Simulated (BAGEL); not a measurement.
**HF/6-31G(d) (density fitting with qzvpp-jkfit, spherical functions) run of CH4AlClS (SMILES C[S][AlH][Cl])**

What is the energy change on altering one bond length of CH4AlClS at HF/6-31G* (density fitting with qzvpp-jkfit, spherical functions)? 

The calculation is run with BAGEL 1.2.2.

### Step 1. Starting point

CH4AlClS has 8 atoms, charge 0, and is taken as a singlet. SMILES: `C[S][AlH][Cl]`. The shape is that of a PBE0-D4/def2-TZVP optimisation. This is one conformer, not always the lowest.

Bond lengths: C1–S2 1.824 Å, S2–Al3 2.158 Å, Al3–Cl4 2.092 Å, C1–H5 1.091 Å, C1–H6 1.089 Å, C1–H7 1.089 Å, Al3–H8 1.574 Å. Angles: C1–S2–Al3 100.1°, S2–Al3–Cl4 118.0°, S2–C1–H5 112.0°, S2–C1–H6 108.6°, S2–C1–H7 108.7°, S2–Al3–H8 120.9°, Cl4–Al3–H8 121.0°, H5–C1–H6 109.0°, H5–C1–H7 109.0°, H6–C1–H7 109.4°.

### Step 2. A single-point energy at HF/6-31G(d) (density fitting with qzvpp-jkfit, spherical functions)

calc.json reads:

```json
{ "bagel": [

{
  "title": "molecule",
  "basis": "6-31gs.json",
  "df_basis": "qzvpp-jkfit",
  "angstrom": true,
  "geometry": [
    { "atom": "C", "xyz": [      -1.003900,       0.824800,      -0.567300 ] },
    { "atom": "S", "xyz": [      -0.818100,      -0.960900,      -0.245100 ] },
    { "atom": "Al", "xyz": [       1.154600,      -0.986000,       0.629500 ] },
    { "atom": "Cl", "xyz": [       1.941400,      -2.829900,       1.225800 ] },
    { "atom": "H", "xyz": [      -0.123700,       1.389800,      -0.258700 ] },
    { "atom": "H", "xyz": [      -1.163400,       0.971100,      -1.634500 ] },
    { "atom": "H", "xyz": [      -1.870600,       1.189500,      -0.018200 ] },
    { "atom": "H", "xyz": [       1.975600,       0.344400,       0.812700 ] }
  ]
},

{ "title": "hf", "charge": 0 },

{ "title": "print", "file": "orbitals.molden", "orbitals": true }

]}
```

The basis set 6-31G* is read from a file made from the Basis Set Exchange's data (not shown).

Run with:

```bash
$ BAGEL_NUM_THREADS=1 BAGEL calc.json > calc.out
```

The program printed:

```text
* using 1 threads per process

  ===============================================================
  ===============================================================

  *** Geometry ***

  { "atom" : "C", "xyz" : [     -1.897096,      1.558646,     -1.072042 ] },
  { "atom" : "S", "xyz" : [     -1.545985,     -1.815838,     -0.463172 ] },
  { "atom" : "Al", "xyz" : [      2.181878,     -1.863270,      1.189583 ] },
  { "atom" : "Cl", "xyz" : [      3.668714,     -5.347736,      2.316426 ] },
  { "atom" : "H", "xyz" : [     -0.233759,      2.626341,     -0.488872 ] },
  { "atom" : "H", "xyz" : [     -2.198507,      1.835113,     -3.088757 ] },
  { "atom" : "H", "xyz" : [     -3.534922,      2.247829,     -0.034393 ] },
  { "atom" : "H", "xyz" : [      3.733343,      0.650822,      1.535780 ] },

  Number of auxiliary basis functions:      531

  Since a DF basis is specified, we compute 2- and 3-index integrals:
    o Being stored without compression. Storage requirement is 0.025 GB

  Number of basis functions:       76
  Number of electrons      :       56

    * METHOD: MOLECULE                             0.31

  *** RHF ***

  === Nuclear Repulsion ===
   240.8944821599

      * DIIS with orbital gradients will be used.

  === RHF iteration (6-31gs.json) ===
      0      -1139.13355245          0.00910811           0.09
      1      -1139.19477214          0.00292131           0.09
      2      -1139.20117842          0.00104560           0.09
      3      -1139.20199717          0.00016433           0.09
      4      -1139.20202161          0.00005102           0.09
      5      -1139.20202464          0.00001392           0.09
      6      -1139.20202490          0.00000439           0.09
      7      -1139.20202492          0.00000133           0.09
      8      -1139.20202492          0.00000038           0.09
      9      -1139.20202492          0.00000014           0.09
     10      -1139.20202492          0.00000005           0.09
     11      -1139.20202492          0.00000002           0.09
     12      -1139.20202492          0.00000001           0.09
    * SCF iteration converged.

    * Permanent dipole moment:
           (    0.060647,    -1.181192,     0.186001) a.u.

    * METHOD: HF                                   1.38

    * METHOD: PRINT                                0.02

  ===============================================================
```

Wall time 1.8 s (1 thread of Arm Neoverse V1, shared host); peak memory 0.12 GiB.

### Step 3. The distorted shape at the same level

calc.json reads:

```json
{ "bagel" : [

{
  "title" : "molecule",
  "basis" : "6-31gs.json",
  "df_basis" : "qzvpp-jkfit",
  "angstrom" : true,
  "geometry" : [
    { "atom" : "C", "xyz" : [   -1.135941,    0.740043,   -0.613594 ] },
    { "atom" : "S", "xyz" : [   -0.950141,   -1.045657,   -0.291394 ] },
    { "atom" : "Al", "xyz" : [    1.022559,   -1.070757,    0.583206 ] },
    { "atom" : "Cl", "xyz" : [    1.809359,   -2.914657,    1.179506 ] },
    { "atom" : "H", "xyz" : [   -0.123700,    1.389800,   -0.258700 ] },
    { "atom" : "H", "xyz" : [   -1.295441,    0.886343,   -1.680794 ] },
    { "atom" : "H", "xyz" : [   -2.002641,    1.104743,   -0.064494 ] },
    { "atom" : "H", "xyz" : [    1.843559,    0.259643,    0.766406 ] }
  ]
},
{
  "title" : "hf"
},
{
  "title" : "print",
  "file" : "orbitals.molden",
  "orbitals" : true
}

]}
```

The basis set 6-31G* is read from a file made from the Basis Set Exchange's data (not shown).

Run with:

```bash
$ BAGEL_NUM_THREADS=1 BAGEL calc.json > calc.out
```

The program printed:

```text
* using 1 threads per process

  ===============================================================
  ===============================================================

  *** Geometry ***

  { "atom" : "C", "xyz" : [     -2.146617,      1.398479,     -1.159525 ] },
  { "atom" : "S", "xyz" : [     -1.795506,     -1.976005,     -0.550655 ] },
  { "atom" : "Al", "xyz" : [      1.932356,     -2.023437,      1.102100 ] },
  { "atom" : "Cl", "xyz" : [      3.419193,     -5.507903,      2.228943 ] },
  { "atom" : "H", "xyz" : [     -0.233759,      2.626341,     -0.488872 ] },
  { "atom" : "H", "xyz" : [     -2.448029,      1.674946,     -3.176240 ] },
  { "atom" : "H", "xyz" : [     -3.784443,      2.087662,     -0.121876 ] },
  { "atom" : "H", "xyz" : [      3.483822,      0.490654,      1.448297 ] },

  Number of auxiliary basis functions:      531

  Since a DF basis is specified, we compute 2- and 3-index integrals:
    o Being stored without compression. Storage requirement is 0.025 GB

  Number of basis functions:       76
  Number of electrons      :       56

    * METHOD: MOLECULE                             0.31

  *** RHF ***

  === Nuclear Repulsion ===
   240.3136080840

      * DIIS with orbital gradients will be used.

  === RHF iteration (6-31gs.json) ===
      0      -1139.11921703          0.00891220           0.09
      1      -1139.17979928          0.00285686           0.09
      2      -1139.18622127          0.00104995           0.09
      3      -1139.18706799          0.00017313           0.09
      4      -1139.18709574          0.00005945           0.09
      5      -1139.18709970          0.00001611           0.09
      6      -1139.18710005          0.00000518           0.09
      7      -1139.18710008          0.00000148           0.09
      8      -1139.18710009          0.00000041           0.09
      9      -1139.18710009          0.00000014           0.09
     10      -1139.18710009          0.00000005           0.09
     11      -1139.18710009          0.00000002           0.09
     12      -1139.18710009          0.00000001           0.09
    * SCF iteration converged.

    * Permanent dipole moment:
           (    0.085247,    -1.140275,     0.191218) a.u.

    * METHOD: HF                                   1.38

    * METHOD: PRINT                                0.02

  ===============================================================
```

Wall time 1.9 s (1 thread of Arm Neoverse V1, shared host); peak memory 0.12 GiB.

### Step 4. Results

At HF/6-31G* (density fitting with qzvpp-jkfit, spherical functions):

| quantity | value |
| --- | --- |
| first shape: total energy | -1139.20202 Eh |
| first shape: dipole moment | 3.04 D |
| first shape: HOMO energy | -10.09 eV |
| first shape: LUMO energy | 1.56 eV |
| first shape: HOMO–LUMO gap | 11.64 eV |
| distorted shape: total energy | -1139.18710 Eh |
| distorted shape: dipole moment | 2.95 D |
| distorted shape: HOMO energy | -10.12 eV |
| distorted shape: LUMO energy | 1.55 eV |
| distorted shape: HOMO–LUMO gap | 11.67 eV |
| energy change with the C1–H5 bond stretched from 1.091 to 1.254 Å | 0.406 eV |

With the C1–H5 bond stretched from 1.091 to 1.254 Å the energy rises by 0.41 eV (39.2 kJ/mol). The first shape isn't relaxed at this level, so the change isn't measured from a minimum.
